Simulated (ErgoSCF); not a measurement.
**A workflow on C8H18 (2,2,4-trimethylpentane)**

Aim: the energy (singlet C8H18, B3LYP/STO-3G), then a single-point energy (doublet C8H17, UB3LYP/STO-3G), then a single-point energy (doublet H, UB3LYP/STO-3G), then a single-point energy (doublet C8H17, UB3LYP/STO-3G), then the energy (doublet H, UB3LYP/STO-3G) of C8H18 and its partners. 

The calculation is run with ErgoSCF 3.8.

## 1. The system as given

The species is C8H18 (26 atoms), meant as a singlet with charge 0. As SMILES, `CC(C)CC(C)(C)C`. Geometry: relaxed at PBE0-D4/def2-TZVP. This is one conformer, not always the lowest.

Some bond lengths: C1–C2 1.523 Å, C2–C3 1.524 Å, C2–C4 1.530 Å, C4–C5 1.541 Å, C5–C6 1.529 Å, C5–C7 1.529 Å, C5–C8 1.526 Å, C1–H9 1.090 Å, C1–H10 1.095 Å, C1–H11 1.093 Å, C2–H12 1.097 Å, C3–H13 1.093 Å, C3–H14 1.095 Å, C3–H15 1.093 Å, C4–H16 1.099 Å, C4–H17 1.097 Å. Some angles: C1–C2–C3 109.7°, C1–C2–C4 114.8°, C3–C2–C4 108.8°, C2–C4–C5 120.3°, C4–C5–C6 112.2°, C4–C5–C7 107.2°, C4–C5–C8 111.2°, C6–C5–C7 107.6°, C6–C5–C8 109.8°, C7–C5–C8 108.7°.

## 2. The energy at B3LYP/STO-3G (run 1)

Input file run.inp:

```
set_nthreads(1)
molecule_inline Angstrom
C     -0.263700    -1.203200    -1.847000
C      0.299700    -1.401500    -0.446400
C      0.035800    -2.829600     0.016500
C     -0.243800    -0.434400     0.606700
C      0.012600     1.079700     0.477600
C     -0.954700     1.748300    -0.499000
C     -0.223700     1.696600     1.856700
C      1.451200     1.361600     0.054900
H      0.065800    -0.268100    -2.301100
H     -1.358200    -1.202300    -1.833300
H      0.058200    -2.014500    -2.505600
H      1.387500    -1.269800    -0.498700
H      0.464200    -3.015900     1.004700
H     -1.040000    -3.023600     0.079500
H      0.462900    -3.556700    -0.678900
H     -1.327000    -0.592000     0.700000
H      0.182600    -0.750800     1.566600
H     -1.991800     1.559100    -0.207600
H     -0.802800     2.831700    -0.499400
H     -0.827400     1.398800    -1.523200
H     -1.234300     1.478500     2.214600
H     -0.107400     2.783600     1.824400
H      0.484200     1.302800     2.591300
H      1.649900     2.437000     0.069300
H      2.163300     0.882600     0.733500
H      1.656900     1.001900    -0.956000
EOF
charge = 0
scf.output_mulliken_pop = 1
tmpdir = "."
basis = "STO-3G"
scf.max_number_of_iterations = 80
spin_polarization = 0
XC.type = "LMG"
run "B3LYP-G"
```

The basis set STO-3G is read from a file made from the Basis Set Exchange's data (not shown).

On the command line:

```console
ergo run.inp
```

Log:

```text
[...]
INDF Weighted mixed functional:
[...]
INSC Energy   1 =       -241.48304849700
[...]
INDE PURIFICATION CONVERGED after 22 iterations
[...]
INDE PURIFICATION CONVERGED after 21 iterations
[...]
INDE PURIFICATION CONVERGED after 18 iterations
[...]
INDE PURIFICATION CONVERGED after 18 iterations
[...]
INDE E(LUMO) - E(HOMO) <=          0.66138891748 =         17.99730937833 eV
[...]
INSC Energy  11 =       -311.95972044869  ( diff     -0.000000000007731 )
[...]
RESC CONVERGED after  11 iterations.
RESC FINAL ENERGY:       -311.95972044869
[...]
INSC SCF: dipole_moment_x [atomic units] =       0.00934509
INSC SCF: dipole_moment_y [atomic units] =      -0.01135349
INSC SCF: dipole_moment_z [atomic units] =       0.01602169
[...]
```

It took 19 s on 1 thread of Intel Xeon 6975P-C (Granite Rapids), shared host; peak memory 0.26 GiB.

## 3. C8H17, same level (run 2)

Input file job.ego:

```
set_nthreads("env")
molecule_inline Angstrom
C       -0.263700      -1.203200      -1.847000
C        0.299700      -1.401500      -0.446400
C        0.035800      -2.829600       0.016500
C       -0.243800      -0.434400       0.606700
C        0.012600       1.079700       0.477600
C       -0.954700       1.748300      -0.499000
C       -0.223700       1.696600       1.856700
C        1.451200       1.361600       0.054900
H        0.065800      -0.268100      -2.301100
H       -1.358200      -1.202300      -1.833300
H        0.058200      -2.014500      -2.505600
H        1.387500      -1.269800      -0.498700
H        0.464200      -3.015900       1.004700
H       -1.040000      -3.023600       0.079500
H        0.462900      -3.556700      -0.678900
H       -1.327000      -0.592000       0.700000
H        0.182600      -0.750800       1.566600
H       -1.991800       1.559100      -0.207600
H       -0.802800       2.831700      -0.499400
H       -0.827400       1.398800      -1.523200
H       -1.234300       1.478500       2.214600
H       -0.107400       2.783600       1.824400
H        0.484200       1.302800       2.591300
H        1.649900       2.437000       0.069300
H        1.656900       1.001900      -0.956000
EOF
basis = "STO-3G"
scf.output_mulliken_pop = 1
spin_polarization = 1
tmpdir = "."
XC.type = "LMG"
scf.max_number_of_iterations = 80
run "B3LYP-G"
```

The basis set STO-3G is read from a file made from the Basis Set Exchange's data (not shown).

On the command line:

```console
ergo < job.ego
```

Log:

```text
[...]
INDF Weighted mixed functional:
[...]
INSC Energy   1 =       -241.12894104669
[...]
INDE PURIFICATION CONVERGED after 23 iterations
[...]
INDE PURIFICATION CONVERGED after 32 iterations
[...]
INDE PURIFICATION CONVERGED after 23 iterations
[...]
INDE E(LUMO) - E(HOMO) <=          0.34453875486 =          9.37537717992 eV
[...]
INSC Energy  13 =       -311.26578934352  ( diff     -0.000000000001933 )
[...]
RESC CONVERGED after  13 iterations.
RESC FINAL ENERGY:       -311.26578934352
RESC FINAL <S2> =          0.75236086934
[...]
INSC SCF: dipole_moment_x [atomic units] =      -0.13570022
INSC SCF: dipole_moment_y [atomic units] =       0.04468208
INSC SCF: dipole_moment_z [atomic units] =      -0.06929150
[...]
```

It took 31 s on 1 thread of Intel Xeon 6975P-C (Granite Rapids), shared host; peak memory 0.26 GiB.

## 4. The H atom, same level (run 3)

Input file input.ego:

```
set_nthreads(1)
molecule_inline Angstrom
H        2.163300       0.882600       0.733500
EOF
tmpdir = "."
XC.type = "LMG"
spin_polarization = 1
scf.max_number_of_iterations = 80
scf.output_mulliken_pop = 1
basis = "STO-3G"
run "B3LYP-G"
```

The basis set STO-3G is read from a file made from the Basis Set Exchange's data (not shown).

Run the same way, it converges to -0.46753 Eh (log not shown).

## 5. C8H17 among ghost functions, same level (run 4)

Input file ergo.in:

```
set_nthreads("env")
molecule_inline Angstrom
C     -0.263700    -1.203200    -1.847000
C      0.299700    -1.401500    -0.446400
C      0.035800    -2.829600     0.016500
C     -0.243800    -0.434400     0.606700
C      0.012600     1.079700     0.477600
C     -0.954700     1.748300    -0.499000
C     -0.223700     1.696600     1.856700
C      1.451200     1.361600     0.054900
H      0.065800    -0.268100    -2.301100
H     -1.358200    -1.202300    -1.833300
H      0.058200    -2.014500    -2.505600
H      1.387500    -1.269800    -0.498700
H      0.464200    -3.015900     1.004700
H     -1.040000    -3.023600     0.079500
H      0.462900    -3.556700    -0.678900
H     -1.327000    -0.592000     0.700000
H      0.182600    -0.750800     1.566600
H     -1.991800     1.559100    -0.207600
H     -0.802800     2.831700    -0.499400
H     -0.827400     1.398800    -1.523200
H     -1.234300     1.478500     2.214600
H     -0.107400     2.783600     1.824400
H      0.484200     1.302800     2.591300
H      1.649900     2.437000     0.069300
H      1.656900     1.001900    -0.956000
EOF
ghost_inline Angstrom
H        2.163300       0.882600       0.733500
EOF
ghost_basis = "STO-3G"
spin_polarization = 1
scf.max_number_of_iterations = 80
tmpdir = "."
scf.output_mulliken_pop = 1
basis = "STO-3G"
XC.type = "LMG"
run "B3LYP-G"
```

The basis set STO-3G is read from a file made from the Basis Set Exchange's data (not shown).

On the command line:

```console
ergo ergo.in
```

Log:

```text
[...]
INDF Weighted mixed functional:
[...]
INSC Energy   1 =       -238.13465702339
[...]
INDE PURIFICATION CONVERGED after 36 iterations
[...]
INDE PURIFICATION CONVERGED after 28 iterations
[...]
INDE PURIFICATION CONVERGED after 25 iterations
[...]
INDE E(LUMO) - E(HOMO) <=          0.35060572060 =          9.54046772891 eV
[...]
INSC Energy  16 =       -311.27185426237  ( diff     -0.000000000002956 )
[...]
RESC CONVERGED after  16 iterations.
RESC FINAL ENERGY:       -311.27185426237
RESC FINAL <S2> =          0.75208376575
[...]
INSC SCF: dipole_moment_x [atomic units] =      -0.20754208
INSC SCF: dipole_moment_y [atomic units] =       0.07444071
INSC SCF: dipole_moment_z [atomic units] =      -0.11533007
ERMA Exception (char*) caught in es_run: 'Error in get_mulliken_charges: all basis functions are not centered on atoms.'
```

On the terminal:

```text
Exception (char*) caught in es_run: 'Error in get_mulliken_charges: all basis functions are not centered on atoms.'
Inline main molecule with 25 atoms.
Inline ghost molecule with 1 atoms.
Releasing old simple primitive list
```

It took 40 s on 1 thread of Intel Xeon 6975P-C (Granite Rapids), shared host; peak memory 0.26 GiB.

## 6. H among ghost functions at the same level (run 5)

Input file job.ego:

```
set_nthreads("env")
molecule_inline Angstrom
H        2.163300       0.882600       0.733500
EOF
ghost_inline Angstrom
C     -0.263700    -1.203200    -1.847000
C      0.299700    -1.401500    -0.446400
C      0.035800    -2.829600     0.016500
C     -0.243800    -0.434400     0.606700
C      0.012600     1.079700     0.477600
C     -0.954700     1.748300    -0.499000
C     -0.223700     1.696600     1.856700
C      1.451200     1.361600     0.054900
H      0.065800    -0.268100    -2.301100
H     -1.358200    -1.202300    -1.833300
H      0.058200    -2.014500    -2.505600
H      1.387500    -1.269800    -0.498700
H      0.464200    -3.015900     1.004700
H     -1.040000    -3.023600     0.079500
H      0.462900    -3.556700    -0.678900
H     -1.327000    -0.592000     0.700000
H      0.182600    -0.750800     1.566600
H     -1.991800     1.559100    -0.207600
H     -0.802800     2.831700    -0.499400
H     -0.827400     1.398800    -1.523200
H     -1.234300     1.478500     2.214600
H     -0.107400     2.783600     1.824400
H      0.484200     1.302800     2.591300
H      1.649900     2.437000     0.069300
H      1.656900     1.001900    -0.956000
EOF
ghost_basis = "STO-3G"
spin_polarization = 1
scf.output_mulliken_pop = 1
scf.max_number_of_iterations = 80
basis = "STO-3G"
tmpdir = "."
XC.type = "LMG"
run "B3LYP-G"
```

The basis set STO-3G is read from a file made from the Basis Set Exchange's data (not shown).

On the command line:

```console
ergo job.ego
```

Log:

```text
[...]
INDF Weighted mixed functional:
[...]
INSC Energy   1 =          2.92076708499
[...]
INDE PURIFICATION CONVERGED after 14 iterations
[...]
INDE PURIFICATION CONVERGED after 14 iterations
[...]
INDE PURIFICATION CONVERGED after 14 iterations
[...]
INDE E(LUMO) - E(HOMO) <=          0.54766091008 =         14.90261262727 eV
[...]
INSC Energy   6 =         -0.47607584410  ( diff     -0.000000000029771 )
[...]
RESC CONVERGED after   6 iterations.
RESC FINAL ENERGY:         -0.47607584410
RESC FINAL <S2> =          0.75000000000
[...]
INSC SCF: dipole_moment_x [atomic units] =       0.11517787
INSC SCF: dipole_moment_y [atomic units] =      -0.06299064
INSC SCF: dipole_moment_z [atomic units] =       0.09265986
ERMA Exception (char*) caught in es_run: 'Error in get_mulliken_charges: all basis functions are not centered on atoms.'
```

On the terminal:

```text
Exception (char*) caught in es_run: 'Error in get_mulliken_charges: all basis functions are not centered on atoms.'
Inline main molecule with 1 atoms.
Inline ghost molecule with 25 atoms.
Releasing old simple primitive list
```

Wall time 9.9 s (1 thread of Intel Xeon 6975P-C (Granite Rapids), shared host); peak memory 0.26 GiB.

## 7. Results

```
                                                                                                              quantity          value
                                                                                                molecule: total energy  -311.95972 Eh
                                                                                               molecule: dipole moment         0.06 D
                                                                                                   C8H17: total energy  -311.26579 Eh
                                                                                                  C8H17: dipole moment         0.40 D
                                                                                                           C8H17: ⟨S²⟩          0.752
                                                                                                  H atom: total energy    -0.46753 Eh
                                                                                                 H atom: dipole moment         0.00 D
                                                                                                          H atom: ⟨S²⟩          0.750
                                                                             C8H17 among ghost functions: total energy  -311.27185 Eh
                                                                            C8H17 among ghost functions: dipole moment         0.63 D
                                                                                     C8H17 among ghost functions: ⟨S²⟩          0.752
                                                                                 H among ghost functions: total energy    -0.47608 Eh
                                                                                H among ghost functions: dipole moment         0.41 D
                                                                                         H among ghost functions: ⟨S²⟩          0.750
              interaction energy of the rigid parts C8H17 and H (parts in their own basis; closest atoms 1.09 Å apart)      -6.161 eV
interaction energy of the rigid parts C8H17 and H (parts in the whole basis, counterpoise; closest atoms 1.09 Å apart)      -5.763 eV
```

In words: The interaction energy of the rigid parts C8H17 and H (parts in their own basis; closest atoms 1.09 Å apart) is −6.16 eV (−142 kcal/mol): the parts attract. Without counterpoise this holds the superposition error of the basis. The interaction energy of the rigid parts C8H17 and H (parts in the whole basis, counterpoise; closest atoms 1.09 Å apart) is −5.76 eV (−556 kJ/mol): the parts attract. The basis-set superposition error is 38.4 kJ/mol. Mulliken charges (molecule) run from -0.22 on C1 to +0.07 on H20; they depend strongly on the basis. 
